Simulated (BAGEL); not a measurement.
# BN2H4F (SMILES NB(N)F) at PBE0/6-311+G(d,p) (density fitting with qzvpp-jkfit)

What is the energy change on altering one bond length of BN2H4F at PBE0/6-311+G** (density fitting with qzvpp-jkfit)? 

The calculation is run with BAGEL 1.2.2.

## (1) The structure to begin with

The species is BN2H4F (8 atoms), meant as a singlet with charge 0. SMILES: `NB(N)F`. The shape is that of a PBE0-D4/def2-TZVP optimisation.

Bond lengths: N1–B2 1.409 Å, B2–N3 1.409 Å, B2–F4 1.350 Å, N1–H5 1.003 Å, N1–H6 1.002 Å, N3–H7 1.002 Å, N3–H8 1.003 Å. Angles: N1–B2–N3 124.8°, N1–B2–F4 117.6°, N3–B2–F4 117.6°, B2–N1–H5 121.2°, B2–N1–H6 124.3°, B2–N3–H7 124.3°, B2–N3–H8 121.2°, H5–N1–H6 114.5°, H7–N3–H8 114.5°.

## (2) The energy at PBE0/6-311+G(d,p) (density fitting with qzvpp-jkfit)

Contents of dft.json:

```json
{ "bagel": [

{
  "title": "molecule",
  "basis": "6-311+gss.json",
  "df_basis": "qzvpp-jkfit",
  "angstrom": true,
  "geometry": [
    { "atom": "N", "xyz": [   -0.498800,    1.126200,   -0.251400 ] },
    { "atom": "B", "xyz": [   -0.102600,   -0.220500,   -0.374700 ] },
    { "atom": "N", "xyz": [    0.632300,   -0.934100,    0.593100 ] },
    { "atom": "F", "xyz": [   -0.452700,   -0.874800,   -1.502100 ] },
    { "atom": "H", "xyz": [   -1.022300,    1.582800,   -0.975200 ] },
    { "atom": "H", "xyz": [   -0.293400,    1.705100,    0.540500 ] },
    { "atom": "H", "xyz": [    0.943100,   -0.548000,    1.464100 ] },
    { "atom": "H", "xyz": [    0.886500,   -1.893900,    0.449900 ] }
  ]
},
{
  "title": "ks",
  "xc_func": "pbe0"
},
{
  "title": "print",
  "file": "orbitals.molden",
  "orbitals": true
}

]}
```

The basis set 6-311+G** is read from a file made from the Basis Set Exchange's data (not shown).

On the command line:

```
$ BAGEL_NUM_THREADS=1 BAGEL dft.json > dft.out
```

What it wrote:

```text
* using 1 threads per process

  ===============================================================
  ===============================================================

  *** Geometry ***

  { "atom" : "N", "xyz" : [     -0.942595,      2.128210,     -0.475077 ] },
  { "atom" : "B", "xyz" : [     -0.193886,     -0.416685,     -0.708080 ] },
  { "atom" : "N", "xyz" : [      1.194874,     -1.765193,      1.120797 ] },
  { "atom" : "F", "xyz" : [     -0.855479,     -1.653132,     -2.838558 ] },
  { "atom" : "H", "xyz" : [     -1.931867,      2.991059,     -1.842861 ] },
  { "atom" : "H", "xyz" : [     -0.554446,      3.222172,      1.021397 ] },
  { "atom" : "H", "xyz" : [      1.782201,     -1.035570,      2.766748 ] },
  { "atom" : "H", "xyz" : [      1.675242,     -3.578952,      0.850188 ] },

  Number of auxiliary basis functions:      378

  Since a DF basis is specified, we compute 2- and 3-index integrals:
    o Being stored without compression. Storage requirement is 0.038 GB

  Number of basis functions:      112
  Number of electrons      :       32

    * METHOD: MOLECULE                             0.15

  *** Kohn-Sham DFT ***

    * Removing 14342 points whose weight is below 1.00e-10
    * Grid points: 104906

  === Nuclear Repulsion ===
   114.9610438144

       - DIIS with orbital gradients will be used.

  === KS iteration (pbe0 / 6-311+gss.json) ===
      0       -196.87898867          0.21952882           0.32
      1       -187.48310331          0.15051220           0.32
      2       -201.29967738          0.20647877           0.33
      3       -228.86110033          0.14264689           0.32
      4       -229.86158398          0.10628508           0.31
      5       -235.06667478          0.05974674           0.31
      6       -235.68361562          0.04542064           0.32
      7       -236.54008145          0.01069373           0.31
      8       -236.57167859          0.00303359           0.32
      9       -236.57319385          0.00199720           0.32
     10       -236.57437187          0.00007137           0.32
     11       -236.57437365          0.00001158           0.36
     12       -236.57437368          0.00000495           0.33
     13       -236.57437369          0.00000149           0.34
     14       -236.57437369          0.00000030           0.32
     15       -236.57437369          0.00000007           0.32
     16       -236.57437369          0.00000003           0.31
     17       -236.57437369          0.00000002           0.32
     18       -236.57437369          0.00000000           0.32
    * SCF iteration converged.

    * Permanent dipole moment:
           (   -0.247091,    -0.462103,    -0.796138) a.u.

    * METHOD: KS                                   6.62

    * METHOD: PRINT                                0.02

  ===============================================================
```

It took 7.2 s on 1 thread of Arm Neoverse V2, shared host; peak memory 0.53 GiB.

## (3) The distorted shape at the same level

Contents of calc.json:

```json
{ "bagel": [

{
  "title": "molecule",
  "basis": "6-311+gss.json",
  "df_basis": "qzvpp-jkfit",
  "angstrom": "true",
  "geometry": [
    { "atom": "N", "xyz": [   -0.575056,    1.414126,   -0.208442 ] },
    { "atom": "B", "xyz": [   -0.178856,    0.067426,   -0.331742 ] },
    { "atom": "N", "xyz": [    0.556044,   -0.646174,    0.636058 ] },
    { "atom": "F", "xyz": [   -0.528956,   -0.586874,   -1.459142 ] },
    { "atom": "H", "xyz": [   -1.098556,    1.870726,   -0.932242 ] },
    { "atom": "H", "xyz": [   -0.369656,    1.993026,    0.583458 ] },
    { "atom": "H", "xyz": [    0.866844,   -0.260074,    1.507058 ] },
    { "atom": "H", "xyz": [    0.886500,   -1.893900,    0.449900 ] }
  ]
},
{
  "title": "ks",
  "xc_func": "pbe0",
  "charge": 0
},
{
  "title": "print",
  "file": "orbitals.molden",
  "orbitals": "true"
}

]}
```

The basis set 6-311+G** is read from a file made from the Basis Set Exchange's data (not shown).

On the command line:

```
$ BAGEL_NUM_THREADS=1 BAGEL calc.json > calc.out
```

What it wrote:

```text
* using 1 threads per process

  ===============================================================
  ===============================================================

  *** Geometry ***

  { "atom" : "N", "xyz" : [     -1.086698,      2.672311,     -0.393898 ] },
  { "atom" : "B", "xyz" : [     -0.337989,      0.127417,     -0.626902 ] },
  { "atom" : "N", "xyz" : [      1.050771,     -1.221092,      1.201975 ] },
  { "atom" : "F", "xyz" : [     -0.999582,     -1.109031,     -2.757379 ] },
  { "atom" : "H", "xyz" : [     -2.075970,      3.535160,     -1.761682 ] },
  { "atom" : "H", "xyz" : [     -0.698549,      3.766273,      1.102576 ] },
  { "atom" : "H", "xyz" : [      1.638098,     -0.491469,      2.847927 ] },
  { "atom" : "H", "xyz" : [      1.675242,     -3.578952,      0.850188 ] },

  Number of auxiliary basis functions:      378

  Since a DF basis is specified, we compute 2- and 3-index integrals:
    o Being stored without compression. Storage requirement is 0.038 GB

  Number of basis functions:      112
  Number of electrons      :       32

    * METHOD: MOLECULE                             0.15

  *** Kohn-Sham DFT ***

    * Removing 13976 points whose weight is below 1.00e-10
    * Grid points: 105272

  === Nuclear Repulsion ===
   113.7402041654

       - DIIS with orbital gradients will be used.

  === KS iteration (pbe0 / 6-311+gss.json) ===
      0       -196.96267063          0.21743922           0.31
      1       -187.23993912          0.14655097           0.32
      2       -205.73234488          0.19155627           0.31
      3       -229.47587079          0.13141730           0.30
      4       -229.62290884          0.12645426           0.31
      5       -233.64061916          0.08266478           0.31
      6       -233.90987989          0.08047782           0.31
      7       -230.78426693          0.10817689           0.32
      8       -236.28809380          0.02522671           0.31
      9       -236.45033455          0.01597868           0.30
     10       -236.52726844          0.00256363           0.29
     11       -236.52909973          0.00100110           0.31
     12       -236.52924520          0.00075133           0.31
     13       -236.52940959          0.00002555           0.31
     14       -236.52940984          0.00001025           0.30
     15       -236.52940987          0.00000155           0.33
     16       -236.52940987          0.00000122           0.31
     17       -236.52940987          0.00000035           0.31
     18       -236.52940987          0.00000013           0.31
     19       -236.52940987          0.00000005           0.31
     20       -236.52940987          0.00000001           0.31
     21       -236.52940987          0.00000000           0.32
    * SCF iteration converged.

    * Permanent dipole moment:
           (   -0.269083,    -0.380049,    -0.784418) a.u.

    * METHOD: KS                                   7.33

    * METHOD: PRINT                                0.02

  ===============================================================
```

Wall time 7.8 s (1 thread of Arm Neoverse V2, shared host); peak memory 0.53 GiB.

## (4) Results

Level: PBE0/6-311+G** (density fitting with qzvpp-jkfit).

```
                                                         quantity          value
                                        first shape: total energy  -236.57437 Eh
                                       first shape: dipole moment         2.42 D
                                         first shape: HOMO energy       -7.22 eV
                                         first shape: LUMO energy       -0.08 eV
                                       first shape: HOMO–LUMO gap        7.14 eV
                                    distorted shape: total energy  -236.52941 Eh
                                   distorted shape: dipole moment         2.32 D
                                     distorted shape: HOMO energy       -7.13 eV
                                     distorted shape: LUMO energy       -0.43 eV
                                   distorted shape: HOMO–LUMO gap        6.70 eV
energy change with the N3–H8 bond stretched from 1.003 to 1.304 Å       1.224 eV
```

**Reading.** With the N3–H8 bond stretched from 1.003 to 1.304 Å the energy rises by 1.22 eV (28 kcal/mol). The first shape isn't relaxed at this level, so the change isn't measured from a minimum.
